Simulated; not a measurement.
**Alloy of GaAs and BAs (4 of 32 Ga sites exchanged), 64 atoms**

Aim: relax the alloy cell and compare the gap by PBEsol.

All numbers are computed with an electronic-structure code (PAW, plane waves).

## 1. The starting cell

64 atoms (4 B, 28 Ga, 32 As); a = 11.106 Å, b = 11.106 Å, c = 11.106 Å, α = 90.00°, β = 90.00°, γ = 90.00°. All atoms were shaken off their sites by about 0.02 Å along each axis; atoms next to an added one may be pushed further to make room.

Steps to follow: (2) PBEsol cell relaxation at the single k point (¼, ¼, ¼), on 1 × NVIDIA GB200 with 8 threads of Arm Neoverse-V2.

## 2. Relaxing cell and atoms with PBEsol

in.yaml

```yaml
crystal:
  lattice:
    - [11.105892, 0.000000, 0.000000]
    - [0.000000, 11.105892, 0.000000]
    - [0.000000, 0.000000, 11.105892]
  atoms:
    - { symbol: B, position: [0.001816, 0.999240, 0.000025] }
    - { symbol: B, position: [0.996848, 0.000463, 0.499978] }
    - { symbol: B, position: [0.250430, 0.500242, 0.749288] }
    - { symbol: B, position: [0.001425, 0.249085, 0.748878] }
    - { symbol: Ga, position: [0.997654, 0.497663, 0.000685] }
    - { symbol: Ga, position: [0.998267, 0.501956, 0.501270] }
    - { symbol: Ga, position: [0.499984, 0.001537, 0.998835] }
    - { symbol: Ga, position: [0.496826, 0.000858, 0.498527] }
    - { symbol: Ga, position: [0.499785, 0.500563, 0.000011] }
    - { symbol: Ga, position: [0.499383, 0.498247, 0.500584] }
    - { symbol: Ga, position: [0.249992, 0.245924, 0.000274] }
    - { symbol: Ga, position: [0.247278, 0.252422, 0.499232] }
    - { symbol: Ga, position: [0.251146, 0.748909, 0.994624] }
    - { symbol: Ga, position: [0.252550, 0.745050, 0.497036] }
    - { symbol: Ga, position: [0.752276, 0.252700, 0.998470] }
    - { symbol: Ga, position: [0.750827, 0.249240, 0.501339] }
    - { symbol: Ga, position: [0.750005, 0.750654, 0.001428] }
    - { symbol: Ga, position: [0.751999, 0.750356, 0.503176] }
    - { symbol: Ga, position: [0.250996, 0.000713, 0.250145] }
    - { symbol: Ga, position: [0.248766, 0.998823, 0.749830] }
    - { symbol: Ga, position: [0.251945, 0.503244, 0.249354] }
    - { symbol: Ga, position: [0.751857, 0.998763, 0.249751] }
    - { symbol: Ga, position: [0.751611, 0.000653, 0.751067] }
    - { symbol: Ga, position: [0.749920, 0.499781, 0.248803] }
    - { symbol: Ga, position: [0.748469, 0.499869, 0.751064] }
    - { symbol: Ga, position: [0.999508, 0.248825, 0.250517] }
    - { symbol: Ga, position: [0.002164, 0.749951, 0.248342] }
    - { symbol: Ga, position: [0.998371, 0.752069, 0.748951] }
    - { symbol: Ga, position: [0.499790, 0.248593, 0.251132] }
    - { symbol: Ga, position: [0.501579, 0.253089, 0.751837] }
    - { symbol: Ga, position: [0.500372, 0.749442, 0.248109] }
    - { symbol: Ga, position: [0.497405, 0.748462, 0.750460] }
    - { symbol: As, position: [0.121809, 0.127496, 0.126563] }
    - { symbol: As, position: [0.122804, 0.125922, 0.625839] }
    - { symbol: As, position: [0.125225, 0.625748, 0.121327] }
    - { symbol: As, position: [0.126087, 0.623412, 0.626793] }
    - { symbol: As, position: [0.624176, 0.125700, 0.127283] }
    - { symbol: As, position: [0.626305, 0.124359, 0.623665] }
    - { symbol: As, position: [0.624480, 0.625490, 0.128665] }
    - { symbol: As, position: [0.628651, 0.625401, 0.624963] }
    - { symbol: As, position: [0.376254, 0.377322, 0.130357] }
    - { symbol: As, position: [0.372308, 0.373784, 0.624738] }
    - { symbol: As, position: [0.377632, 0.875539, 0.121893] }
    - { symbol: As, position: [0.375537, 0.873631, 0.626367] }
    - { symbol: As, position: [0.874957, 0.374935, 0.125847] }
    - { symbol: As, position: [0.875395, 0.375613, 0.628141] }
    - { symbol: As, position: [0.876418, 0.873606, 0.126265] }
    - { symbol: As, position: [0.873230, 0.874234, 0.626891] }
    - { symbol: As, position: [0.378466, 0.125489, 0.375575] }
    - { symbol: As, position: [0.371736, 0.124807, 0.874028] }
    - { symbol: As, position: [0.374806, 0.625830, 0.379757] }
    - { symbol: As, position: [0.373577, 0.626587, 0.872206] }
    - { symbol: As, position: [0.879392, 0.123790, 0.373845] }
    - { symbol: As, position: [0.876053, 0.127211, 0.873596] }
    - { symbol: As, position: [0.876631, 0.627090, 0.374575] }
    - { symbol: As, position: [0.874614, 0.628085, 0.878155] }
    - { symbol: As, position: [0.127276, 0.377667, 0.375830] }
    - { symbol: As, position: [0.125763, 0.376643, 0.873828] }
    - { symbol: As, position: [0.123981, 0.877002, 0.374166] }
    - { symbol: As, position: [0.126892, 0.875891, 0.875391] }
    - { symbol: As, position: [0.621815, 0.378988, 0.376338] }
    - { symbol: As, position: [0.625561, 0.376951, 0.874834] }
    - { symbol: As, position: [0.628144, 0.875877, 0.378427] }
    - { symbol: As, position: [0.622375, 0.876614, 0.875034] }
  symmetry: { detect: false }
kpoints:
  mp_grid: { grid: [1, 1, 1], shift: [0.25, 0.25, 0.25] }
hamiltonian:
  xc: pbesol
scf:
  occupations: { method: fermi_dirac, width: 0.01 }
relax:
  f_tol: 0.03
  max_steps: 80
  escape_saddle: false
  adjacent_minimum: "off"
  cell: { fix: [shape] }
output:
  forces: true
  eigenvalues: true
  populations: true
```

On the command line:

```bash
> dft run in.yaml --threads 8 --pin off --max-ram 118750MiB --runs-dir r --events-out ev --progress --plain --backend cuda --devices 0, --max-vram 170GiB
```

The log of this run was not kept. Its report gave:

| item | value |
| --- | --- |
| plane waves | 26745 |
| k points | 1 |
| bands | 514 |
| electrons | 856 |
| SCF iterations of the last step | 6 |
| free energy (eV) | -259451.7219 |
| E at zero smearing (eV) | -259451.7219 |
| Fermi energy (eV) | 8.820 |
| largest force (eV/Å) | 0.022 on atom 58 |
| pressure (GPa) | 0.00 |

Run time: 6.1 s. Hardware: 1 × NVIDIA GB200 with 8 threads of Arm Neoverse-V2, shared host; peak host memory 2 GiB.

Recorded steps of the relaxation (solves on a freshly chosen basis count as rows, and their energies jump a little):

```
accepted step  energy change (eV)  largest force component (eV/Å)  SCF cycles  pressure (GPa)
            1               0.000                           2.545           9            0.98
            2              -3.975                           0.913           7            0.20
            3              -5.087                           0.258           7           -0.28
            4              -5.123                           0.191           6            0.02
            5              -5.135                           0.018           5            0.00
            6              -5.133                           0.018           6            0.00
```

Largest shifts, less the median shift:

```
atom  shift (Å)      dx      dy      dz
As52      0.365  -0.249  -0.218  -0.154
As47      0.362   0.159   0.237  -0.223
As58      0.326  -0.033  -0.080  -0.315
As59      0.324  -0.135   0.164   0.245
As33      0.308  -0.127  -0.162  -0.229
As46      0.306   0.165  -0.205   0.155
As54      0.305   0.304   0.015   0.003
As48      0.291   0.197   0.156  -0.147
```

|  | before | after | change |
| --- | --- | --- | --- |
| a (Å) | 11.106 | 11.091 | -0.13 % |
| b (Å) | 11.106 | 11.091 | -0.13 % |
| c (Å) | 11.106 | 11.091 | -0.13 % |
| volume (Å³/atom) | 21.403 | 21.317 | -0.40 % |

Bonds in the relaxed cell, counted within a distance cut:

```csv
pair,count,mean (Å),spread (Å),least,most
As–B,16,2.153,0.033,2.113,2.221
As–Ga,112,2.442,0.024,2.402,2.510
```

At the single k point (¼, ¼, ¼) the filled levels end at 8.208 eV and the empty ones begin at 9.426 eV, a spacing of 1.22 eV. This point lies off Γ, so the spacing can exceed the gap by much.

## 3. Outcome

```
             level         time  top filled to lowest empty (eV)
PBEsol, relaxation  6.1 s (GPU)                             1.22
```

```
     quantity                                                                         value
   relaxation                                              6 recorded steps, 5.13 eV gained
largest shift                                                                 0.37 Å (As52)
 relaxed cell  a = 11.091 Å, b = 11.091 Å, c = 11.091 Å, α = 90.00°, β = 90.00°, γ = 90.00°
   mean bonds                                                     As–B 2.153, As–Ga 2.442 Å
```

The relaxation lowers the energy by 5.13 eV; the largest shift is 0.37 Å (As52), while the volume changes by -0.4 %. The mean lengths of the listed bonds run from As–B 2.15 Å to As–Ga 2.44 Å. No spin–orbit coupling is included; with elements this heavy it would shift the edges. With one k point the spacing samples only the states that fold onto it, so it can exceed the gap over the zone.
